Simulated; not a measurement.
# C2H7AlOSi: molecular dynamics

Purpose: to follow the molecule's vibrations and see whether its bonds hold. The start is relaxed first. Runs: 166 steps of 1 fs at constant energy, with velocities drawn for 500 K; 166 steps of 1 fs at constant energy, with velocities drawn for 100 K; 40 steps of 3 fs at constant energy, with velocities drawn for 50 K. SMILES of the start: [CH3][AlH][SiH2]C=O.

Program: an electronic-structure code. Level of theory: RKS B3LYP-D4/STO-3G. These are calculated values, not measurements.

## (1) The starting structure

Bond lengths: C1–Al2 1.925 Å, Al2–Si3 2.347 Å, Si3–C4 1.799 Å, C4–O5 1.231 Å, C1–H6 1.107 Å, C1–H7 1.115 Å, C1–H8 1.173 Å, Al2–H9 1.632 Å, Si3–H10 1.508 Å, Si3–H11 1.474 Å, C4–H12 1.072 Å. Angles (14 of 18 angles, heavy atoms first): C1–Al2–Si3 118.9°, Al2–Si3–C4 112.8°, Si3–C4–O5 121.0°, C1–Al2–H9 119.8°, Si3–Al2–H9 121.3°, Al2–C1–H6 113.7°, Al2–C1–H7 111.6°, Al2–C1–H8 109.5°, Al2–Si3–H10 108.5°, Al2–Si3–H11 108.8°, C4–Si3–H10 108.3°, C4–Si3–H11 110.7°, Si3–C4–H12 120.4°, O5–C4–H12 117.7°.

Structure file:

```xyz
12

C    -1.8648    0.2931    0.8908
Al   -0.1099   -0.3666    1.3285
Si    1.5339   -0.4136   -0.3462
C     0.9503    0.2508   -1.9129
O     0.4574    1.3763   -1.9808
H    -2.3537   -0.2590    0.0646
H    -2.5375    0.2906    1.7797
H    -1.7865    1.4082    0.5351
H     0.2134   -0.8651    2.8483
H     2.7086    0.4148    0.1114
H     2.0030   -1.8013   -0.5113
H     0.8629   -0.3835   -2.7731
```

## (2) Relaxing the start

input.yaml

```yaml
crystal:
  periodic: [false, false, false]
  atoms:
    - { symbol: C, position_ang: [-1.8648, 0.2931, 0.8908] }
    - { symbol: Al, position_ang: [-0.1099, -0.3666, 1.3285] }
    - { symbol: Si, position_ang: [1.5339, -0.4136, -0.3462] }
    - { symbol: C, position_ang: [0.9503, 0.2508, -1.9129] }
    - { symbol: O, position_ang: [0.4574, 1.3763, -1.9808] }
    - { symbol: H, position_ang: [-2.3537, -0.259, 0.0646] }
    - { symbol: H, position_ang: [-2.5375, 0.2906, 1.7797] }
    - { symbol: H, position_ang: [-1.7865, 1.4082, 0.5351] }
    - { symbol: H, position_ang: [0.2134, -0.8651, 2.8483] }
    - { symbol: H, position_ang: [2.7086, 0.4148, 0.1114] }
    - { symbol: H, position_ang: [2.003, -1.8013, -0.5113] }
    - { symbol: H, position_ang: [0.8629, -0.3835, -2.7731] }
basis:
  gaussian: { orbitals: STO-3G }
hamiltonian:
  xc: b3lyp
  dispersion: d4
relax:
  f_tol: 0.02
  max_steps: 40
scf:
  lower_state_search: "off"
```

Launch:

```
$ dft run input.yaml --threads 1 --pin off --max-ram 2048MiB --backend cpu --events-out ev --progress --plain --runs-dir out
```

Log (excerpt; [...] marks lines left out):

```text
Warning: RAYON_NUM_THREADS=1 ignored (pool sized by the plan → 1); use --threads N
[...]
Functional definition: B3LYP
[...]
545 factors; integrals over basis functions are off by at most 1.9e-5 eV
[...]
mean field -18484.10173422 eV, -679.2782097584 hartree, gradient 2.9e-6 eV, S^2 0.000000; 0 other end points of the search recorded, 0 dependent functions left out
[...]
reference -18484.10194321 eV, -679.2782174388 hartree; 27, 27 occupied and 13, 13 virtual orbitals, 545 factors
relax step   1: F+E_penalty+E_count = -18484.50306850 eV  Δ(F+E_penalty+E_count) = +0.000e0 eV  max|allowed force component| = 3.514e0 eV/Å  Δτ_max = 0.0000 Å  (14 SCF iters, accepted)
[...]
relax step   6: F+E_penalty+E_count = -18485.17618461 eV  Δ(F+E_penalty+E_count) = -5.853e-3 eV  max|allowed force component| = 2.915e-1 eV/Å  Δτ_max = 0.0374 Å  (20 SCF iters, accepted)
[...]
relax step  11: F+E_penalty+E_count = -18485.17670054 eV  Δ(F+E_penalty+E_count) = +4.648e-3 eV  max|allowed force component| = 7.164e-1 eV/Å  Δτ_max = 0.1882 Å  (23 SCF iters, rejected (line search))
[...]
relax step  16: F+E_penalty+E_count = -18485.18288913 eV  Δ(F+E_penalty+E_count) = +6.249e-4 eV  max|allowed force component| = 1.521e-1 eV/Å  Δτ_max = 0.0492 Å  (20 SCF iters, rejected (line search))
[...]
relax step  19: F+E_penalty+E_count = -18485.18477329 eV  Δ(F+E_penalty+E_count) = -4.358e-4 eV  max|allowed force component| = 1.244e-1 eV/Å  Δτ_max = 0.0365 Å  (19 SCF iters, accepted)
relax step  20: F+E_penalty+E_count = -18485.18509446 eV  Δ(F+E_penalty+E_count) = -3.212e-4 eV  max|allowed force component| = 2.036e-1 eV/Å  Δτ_max = 0.0407 Å  (19 SCF iters, accepted)
```

## (3) The log goes on: start relaxed

The log, continued (excerpt; [...] marks lines left out):

```text
relax step  21: F+E_penalty+E_count = -18485.18559030 eV  Δ(F+E_penalty+E_count) = -4.958e-4 eV  max|allowed force component| = 1.008e-1 eV/Å  Δτ_max = 0.0268 Å  (20 SCF iters, accepted)
[...]
relax step  23: F+E_penalty+E_count = -18485.18590632 eV  Δ(F+E_penalty+E_count) = -3.160e-4 eV  max|allowed force component| = 1.056e-1 eV/Å  Δτ_max = 0.0418 Å  (20 SCF iters, accepted)
[...]
Atom 9 at     2.699104     0.383189     0.138212 Å, force    -0.000722    -0.001675    -0.000872 eV/Å
Atom 10 at     1.998645    -1.715218    -0.544710 Å, force    -0.002346     0.003633     0.002357 eV/Å
Atom 11 at     0.467958    -0.428167    -2.628220 Å, force     0.011804     0.016133     0.006692 eV/Å
Dipole moment:    -0.125646    -0.310064     0.352972 e Å
Checks for a lower state left out: stability, starts, cluster_reference, orbital_swaps, neighbouring_geometries, increment
```

Run time: 41 s. Hardware: 1 thread of Intel Xeon 6975P-C (Granite Rapids), shared host; peak memory 0.15 GiB.

Relaxation path, one in 2:

| step | energy from step 1 (eV) | largest force component (eV/Å) |
| --- | --- | --- |
| 1 | 0.0000 | 3.5142 |
| 3 | -0.5145 | 2.8497 |
| 5 | -0.6673 | 0.4963 |
| 7 | -0.6755 | 0.0555 |
| 9 | -0.6776 | 0.0705 |
| 11x | -0.6736 | 0.7164 |
| 13x | -0.6786 | 0.4683 |
| 15 | -0.6804 | 0.0395 |
| 17 | -0.6809 | 0.0189 |
| 19 | -0.6817 | 0.1244 |
| 21 | -0.6825 | 0.1008 |
| 23 | -0.6828 | 0.1056 |
| 25 | -0.6839 | 0.1841 |
| 27 | -0.6849 | 0.0115 |
| 29 | -0.6850 | 0.0453 |
| 31 | -0.6854 | 0.0161 |

Step 1 is the start. 5 steps were tried and not accepted (marked x).

After: Bond lengths: C1–Al2 1.915 Å, Al2–Si3 2.308 Å, Si3–C4 1.916 Å, C4–O5 1.258 Å, C1–H6 1.100 Å, C1–H7 1.097 Å, C1–H8 1.099 Å, Al2–H9 1.503 Å, Si3–H10 1.449 Å, Si3–H11 1.450 Å, C4–H12 1.135 Å. Angles (14 of 18 angles, heavy atoms first): C1–Al2–Si3 119.5°, Al2–Si3–C4 113.2°, Si3–C4–O5 126.5°, C1–Al2–H9 120.4°, Si3–Al2–H9 120.0°, Al2–C1–H6 111.4°, Al2–C1–H7 113.2°, Al2–C1–H8 111.6°, Al2–Si3–H10 112.6°, Al2–Si3–H11 112.5°, C4–Si3–H10 106.8°, C4–Si3–H11 105.2°, Si3–C4–H12 114.9°, O5–C4–H12 118.6°.

## (4) Run 1

166 steps of 1 fs at constant energy, with velocities drawn for 500 K, from the relaxed start.

input.yaml

```yaml
crystal:
  periodic: [false, false, false]
  atoms:
    - { symbol: C, position_ang: [-1.873985, 0.253299, 0.930235] }
    - { symbol: Al, position_ang: [-0.114915, -0.35917, 1.374773] }
    - { symbol: Si, position_ang: [1.526532, -0.376631, -0.247318] }
    - { symbol: C, position_ang: [0.934329, 0.331928, -1.926264] }
    - { symbol: O, position_ang: [0.990951, 1.534241, -2.292558] }
    - { symbol: H, position_ang: [-2.337807, -0.383212, 0.162751] }
    - { symbol: H, position_ang: [-2.556227, 0.269854, 1.789509] }
    - { symbol: H, position_ang: [-1.85466, 1.269555, 0.511355] }
    - { symbol: H, position_ang: [0.197173, -0.834967, 2.766334] }
    - { symbol: H, position_ang: [2.699104, 0.383189, 0.138212] }
    - { symbol: H, position_ang: [1.998645, -1.715218, -0.54471] }
    - { symbol: H, position_ang: [0.467958, -0.428167, -2.62822] }
basis:
  gaussian: { orbitals: STO-3G }
hamiltonian:
  xc: b3lyp
  dispersion: d4
md:
  timestep: 1.0
  n_steps: 166
  ensemble: nve
  temperature: 500.0
  initial_velocities: maxwell_boltzmann
  seed: 192546
scf:
  lower_state_search: "off"
```

Launch:

```
$ dft run input.yaml --threads 1 --pin off --max-ram 2048MiB --backend cpu --events-out ev --progress --plain --runs-dir out
```

Log (excerpt; [...] marks lines left out):

```text
Warning: RAYON_NUM_THREADS=1 ignored (pool sized by the plan → 1); use --threads N
[...]
Functional definition: B3LYP
[...]
546 factors; integrals over basis functions are off by at most 1.0e-5 eV
[...]
mean field -18484.79846014 eV, -679.3038139637 hartree, gradient 2.8e-6 eV, S^2 0.000000; 0 other end points of the search recorded, 0 dependent functions left out
[...]
reference -18484.79866845 eV, -679.3038216189 hartree; 27, 27 occupied and 13, 13 virtual orbitals, 546 factors
[...]
md step    60: t =    60.00 fs  T =   308.9 K  F+E_penalty+E_count = -18484.93455528 eV  E_kin = 0.399284 eV  conserved = -18484.53527099 eV  (19 SCF iters, 3 dispersion substeps)
[...]
md step    79: t =    79.00 fs  T =   321.3 K  F+E_penalty+E_count = -18484.94979124 eV  E_kin = 0.415281 eV  conserved = -18484.53451046 eV  (20 SCF iters, 3 dispersion substeps)
md step    80: t =    80.00 fs  T =   321.1 K  F+E_penalty+E_count = -18484.95242087 eV  E_kin = 0.415084 eV  conserved = -18484.53733710 eV  (20 SCF iters, 3 dispersion substeps)
```

## (5) More of the same log: dynamics from the start

The log, continued (excerpt; [...] marks lines left out):

```text
md step    81: t =    81.00 fs  T =   310.0 K  F+E_penalty+E_count = -18484.93872428 eV  E_kin = 0.400707 eV  conserved = -18484.53801732 eV  (20 SCF iters, 3 dispersion substeps)
[...]
md step   102: t =   102.00 fs  T =   266.5 K  F+E_penalty+E_count = -18484.88090693 eV  E_kin = 0.344458 eV  conserved = -18484.53644860 eV  (19 SCF iters, 3 dispersion substeps)
[...]
Atom 9 at     2.290458     1.066894     0.634828 Å, force     0.265189    -0.034522    -0.117988 eV/Å
Atom 10 at     2.634095    -1.210338     0.086279 Å, force    -0.133144     0.579576    -0.218569 eV/Å
Atom 11 at     2.300119     0.285986    -2.562709 Å, force     0.718778     0.037539    -0.525694 eV/Å
Dipole moment:     0.172800    -0.184050     0.382586 e Å
Checks for a lower state left out: stability, starts, cluster_reference, orbital_swaps, neighbouring_geometries, increment
```

It took 2.9 min on 1 thread of Intel Xeon 6975P-C (Granite Rapids), shared host; peak memory 0.11 GiB.

## (6) The trajectory

The trajectory, every 12 steps (energies from step 0):

```csv
time (fs),T (K),potential energy change (meV/atom),total energy change (meV/atom)
0.0,500,0.0,0.00
12.0,297,22.4,0.57
24.0,279,24.4,0.61
36.0,365,15.1,0.58
48.0,344,17.0,0.23
60.0,309,21.2,0.57
72.0,303,21.9,0.62
84.0,265,26.1,0.73
96.0,292,22.8,0.43
108.0,329,18.8,0.37
120.0,260,26.3,0.50
132.0,290,23.2,0.61
144.0,357,15.9,0.48
156.0,318,19.9,0.35
166.0,348,16.7,0.32
```

time (fs), T (K) and a bar:
```
      0.0        500 ##############################
      7.0        301 #######
     14.0        280 ####
     22.0        332 ##########
     29.0        308 ########
     36.0        365 ##############
     43.0        374 ###############
     51.0        264 ###
     58.0        358 ##############
     65.0        321 #########
     72.0        303 #######
     79.0        321 #########
     87.0        337 ###########
     94.0        280 #####
    101.0        258 ##
    108.0        329 ##########
    115.0        309 ########
    123.0        293 ######
    130.0        298 #######
    137.0        241 
    144.0        357 #############
    152.0        328 ##########
    159.0        293 ######
    166.0        348 ############
```

## (7) Positions and forces

Positions (Å) and forces (eV/Å):

```xyz
12
time_fs=21.0 T=355 dE=0.1927
C    -1.847    0.412    0.969    1.402    1.389   -0.227
Al   -0.150   -0.439    1.322    0.081    0.190   -0.676
Si    1.579   -0.291   -0.228   -0.446    0.034    0.336
C     0.973    0.235   -1.944   -0.284    0.432   -0.274
O     0.894    1.460   -2.237   -0.118   -0.118   -0.432
H    -2.306   -0.103    0.136   -0.626   -0.540   -0.291
H    -2.458    0.344    1.857   -0.797   -0.018    0.262
H    -1.813    1.491    0.639    0.196   -1.071    0.565
H    -0.002   -1.462    2.408   -0.072    0.098    0.194
H     2.667    0.632    0.039   -0.022   -0.167    0.149
H     2.117   -1.601   -0.409    0.478   -0.466   -0.029
H     0.634   -0.544   -2.718    0.208    0.237    0.424
12
time_fs=42.0 T=376 dE=0.1657
C    -1.775    0.535    1.037    1.536    1.132   -0.991
Al   -0.190   -0.527    1.225   -0.424   -0.620    0.710
Si    1.622   -0.269   -0.168    0.263   -0.144    0.278
C     1.020    0.242   -1.908   -0.007   -0.284   -1.066
O     0.759    1.414   -2.299    0.062   -0.355    0.238
H    -2.284    0.262    0.104   -0.683   -0.381    0.383
H    -2.409    0.559    1.924   -0.463   -0.179   -0.194
H    -1.459    1.579    0.807   -0.217   -0.335    0.489
H    -0.229   -1.544    2.357    0.241    0.191   -0.321
H     2.412    0.826    0.372    0.028   -0.030   -0.203
H     2.550   -1.404   -0.295   -0.455    0.379   -0.038
H     0.867   -0.626   -2.671    0.120    0.626    0.716
12
time_fs=62.0 T=279 dE=0.2926
C    -1.663    0.694    1.052    1.155   -0.831    0.021
Al   -0.248   -0.640    1.163    0.422    1.165   -0.338
Si    1.641   -0.218   -0.098   -0.137    0.404   -0.669
C     1.095    0.264   -1.892   -0.291   -1.018   -1.364
O     0.634    1.346   -2.352    0.342   -0.301    0.608
H    -2.282    0.570    0.153   -0.451   -0.240    0.461
H    -2.187    0.537    2.003   -0.869    0.478   -0.385
H    -1.298    1.730    0.997    0.173   -0.177    0.268
H    -0.178   -1.691    2.211   -0.307   -0.352    0.174
H     2.400    0.912    0.389   -0.070    0.150    0.164
H     2.647   -1.231   -0.304   -0.056   -0.288    0.039
H     1.133   -0.645   -2.657    0.088    1.010    1.022
12
time_fs=83.0 T=256 dE=0.3243
C    -1.542    0.744    1.128    0.354   -0.569   -0.275
Al   -0.278   -0.686    1.119   -0.474   -0.597   -0.099
Si    1.628   -0.125   -0.087   -0.609   -0.468    0.711
C     1.170    0.235   -1.906    0.591   -0.687   -1.076
O     0.546    1.240   -2.321   -0.148    0.153   -0.097
H    -1.996    0.723    0.117   -0.674   -0.104    0.636
H    -2.258    0.832    1.967    0.013   -0.092   -0.752
H    -0.935    1.628    1.076    0.282    1.193    0.386
H    -0.703   -2.078    1.613    0.479    0.575   -0.148
H     2.336    0.994    0.518    0.017   -0.103   -0.298
H     2.498   -1.258   -0.141    0.595   -0.161   -0.077
H     1.517   -0.571   -2.703   -0.425    0.859    1.090
12
time_fs=104.0 T=279 dE=0.2917
C    -1.445    0.857    1.205    0.071   -1.965    0.053
Al   -0.306   -0.716    1.026   -0.001    1.412   -0.368
Si    1.613   -0.118   -0.037    1.170    0.126   -0.642
C     1.240    0.249   -1.893    0.648   -1.069   -0.830
O     0.462    1.132   -2.315   -0.295    0.304   -0.111
H    -1.963    0.913    0.232   -0.295    0.220    0.349
H    -2.160    0.658    2.016   -0.347    0.457   -0.273
H    -0.954    1.806    1.379    0.363    0.330    0.109
H    -0.682   -2.135    1.183   -0.325   -0.453    0.310
H     2.083    1.213    0.319    0.047   -0.218    0.346
H     2.811   -0.975   -0.080   -0.521    0.278    0.146
H     1.814   -0.398   -2.693   -0.516    0.577    0.910
12
time_fs=124.0 T=305 dE=0.2553
C    -1.429    0.835    1.320    1.081    0.337   -0.032
Al   -0.359   -0.689    0.902   -0.286   -0.737    0.747
Si    1.665   -0.087   -0.026   -0.652   -0.067    0.297
C     1.304    0.274   -1.882    0.598   -0.307   -0.009
O     0.386    1.008   -2.319   -0.215    0.255   -0.046
H    -1.894    1.272    0.428   -0.254    0.095    0.168
H    -2.151    0.702    2.123   -0.497   -0.156   -0.053
H    -0.700    1.577    1.696   -0.365    0.118   -0.181
H    -0.837   -2.035    1.456    0.380    0.350   -0.475
H     2.012    1.111    0.699    0.089    0.394   -0.263
H     2.833   -0.904    0.143    0.150   -0.377   -0.277
H     1.935   -0.308   -2.630   -0.029    0.094    0.124
12
time_fs=145.0 T=366 dE=0.1785
C    -1.429    0.856    1.458    1.023   -0.283    0.403
Al   -0.394   -0.660    0.828    0.423    1.195    0.580
Si    1.675   -0.056   -0.008    0.083    0.059   -0.488
C     1.373    0.297   -1.870    0.229    0.059    0.501
O     0.350    0.866   -2.310   -0.614    0.271   -0.514
H    -1.833    1.406    0.603    0.085    0.418   -0.043
H    -2.270    0.590    2.083   -0.649   -0.320    0.315
H    -0.800    1.536    2.096   -0.464   -0.395   -0.912
H    -0.765   -2.093    0.941   -0.271   -0.322   -0.051
H     2.385    1.157    0.406   -0.317   -0.326    0.202
H     2.673   -1.087   -0.081    0.272   -0.236    0.243
H     2.190    0.003   -2.584    0.201   -0.120   -0.235
12
time_fs=166.0 T=348 dE=0.2000
C    -1.446    0.796    1.584   -0.707    0.066    1.132
Al   -0.392   -0.562    0.806   -0.099   -0.490   -1.101
Si    1.694   -0.082   -0.018    0.071   -0.366    0.330
C     1.435    0.388   -1.879   -0.671   -0.333    0.817
O     0.314    0.716   -2.349    0.061    0.139   -0.088
H    -1.752    1.466    0.771    0.245    0.409    0.053
H    -2.400    0.427    1.999    0.213   -0.115   -0.053
H    -0.975    1.373    2.408   -0.091    0.003   -0.674
H    -1.072   -1.791    0.230    0.127    0.105    0.446
H     2.291    1.067    0.635    0.265   -0.035   -0.118
H     2.634   -1.210    0.086   -0.133    0.580   -0.219
H     2.300    0.286   -2.563    0.719    0.037   -0.526
```

On run 1: The temperature starts at 500 K and averages 300 K in the second half, where it ranges from 241 to 366 K. About half is expected from a start at a minimum: kinetic energy passes into potential energy until both shares match. The total energy strays from its start by at most 0.76 meV/atom, 2.2 % of the mean kinetic energy, fair for a step of 1 fs. The bonding pattern survives the run.

## (8) Run 2

166 steps of 1 fs at constant energy, with velocities drawn for 100 K, starting from the last frame of an earlier run, with new velocities.

input.yaml

```yaml
crystal:
  periodic: [false, false, false]
  atoms:
    - { symbol: C, position_ang: [-1.445593, 0.795675, 1.58397] }
    - { symbol: Al, position_ang: [-0.391724, -0.561901, 0.806259] }
    - { symbol: Si, position_ang: [1.694537, -0.081646, -0.017802] }
    - { symbol: C, position_ang: [1.434714, 0.38798, -1.879293] }
    - { symbol: O, position_ang: [0.313686, 0.716429, -2.34911] }
    - { symbol: H, position_ang: [-1.75209, 1.466533, 0.771416] }
    - { symbol: H, position_ang: [-2.399789, 0.426767, 1.998879] }
    - { symbol: H, position_ang: [-0.975311, 1.373209, 2.407768] }
    - { symbol: H, position_ang: [-1.072261, -1.790672, 0.229813] }
    - { symbol: H, position_ang: [2.290458, 1.066894, 0.634828] }
    - { symbol: H, position_ang: [2.634095, -1.210338, 0.086279] }
    - { symbol: H, position_ang: [2.300119, 0.285986, -2.562709] }
basis:
  gaussian: { orbitals: STO-3G }
hamiltonian:
  xc: b3lyp
  dispersion: d4
md:
  timestep: 1.0
  n_steps: 166
  ensemble: nve
  temperature: 100.0
  initial_velocities: maxwell_boltzmann
  seed: 786819
scf:
  lower_state_search: "off"
```

Launch:

```
$ dft run input.yaml --threads 1 --pin off --max-ram 2048MiB --backend cpu --events-out ev --progress --plain --runs-dir out
```

Log (excerpt; [...] marks lines left out):

```text
Warning: RAYON_NUM_THREADS=1 ignored (pool sized by the plan → 1); use --threads N
[...]
Functional definition: B3LYP
[...]
545 factors; integrals over basis functions are off by at most 1.4e-5 eV
[...]
mean field -18484.58923088 eV, -679.2961249304 hartree, gradient 9.0e-6 eV, S^2 0.000000; 0 other end points of the search recorded, 0 dependent functions left out
[...]
reference -18484.58943937 eV, -679.2961325921 hartree; 27, 27 occupied and 13, 13 virtual orbitals, 545 factors
[...]
md step    60: t =    60.00 fs  T =   138.7 K  F+E_penalty+E_count = -18485.03882445 eV  E_kin = 0.179276 eV  conserved = -18484.85954818 eV  (19 SCF iters, 3 dispersion substeps)
[...]
md step    79: t =    79.00 fs  T =   130.7 K  F+E_penalty+E_count = -18485.02746436 eV  E_kin = 0.168941 eV  conserved = -18484.85852325 eV  (20 SCF iters, 3 dispersion substeps)
md step    80: t =    80.00 fs  T =   138.7 K  F+E_penalty+E_count = -18485.03810415 eV  E_kin = 0.179325 eV  conserved = -18484.85877872 eV  (20 SCF iters, 3 dispersion substeps)
```

## (9) The output, continued: dynamics from the last frame of an earlier run

The log, continued (excerpt; [...] marks lines left out):

```text
md step    81: t =    81.00 fs  T =   153.4 K  F+E_penalty+E_count = -18485.05812969 eV  E_kin = 0.198326 eV  conserved = -18484.85980401 eV  (20 SCF iters, 3 dispersion substeps)
[...]
md step   102: t =   102.00 fs  T =   115.0 K  F+E_penalty+E_count = -18485.00795607 eV  E_kin = 0.148678 eV  conserved = -18484.85927846 eV  (20 SCF iters, 3 dispersion substeps)
[...]
Atom 9 at     2.341360     1.006128     0.552477 Å, force    -0.363407    -0.355176    -0.036558 eV/Å
Atom 10 at     2.498692    -1.146637    -0.126410 Å, force     0.223260    -0.527454    -0.139402 eV/Å
Atom 11 at     2.314396     1.419141    -2.073206 Å, force    -0.641237    -0.613736     0.196846 eV/Å
Dipole moment:    -0.088790    -0.068676     0.428262 e Å
Checks for a lower state left out: stability, starts, cluster_reference, orbital_swaps, neighbouring_geometries, increment
```

Wall time 2.8 min (1 thread of Intel Xeon 6975P-C (Granite Rapids), shared host); peak memory 0.11 GiB.

(Part 1 of 2 ends here.)
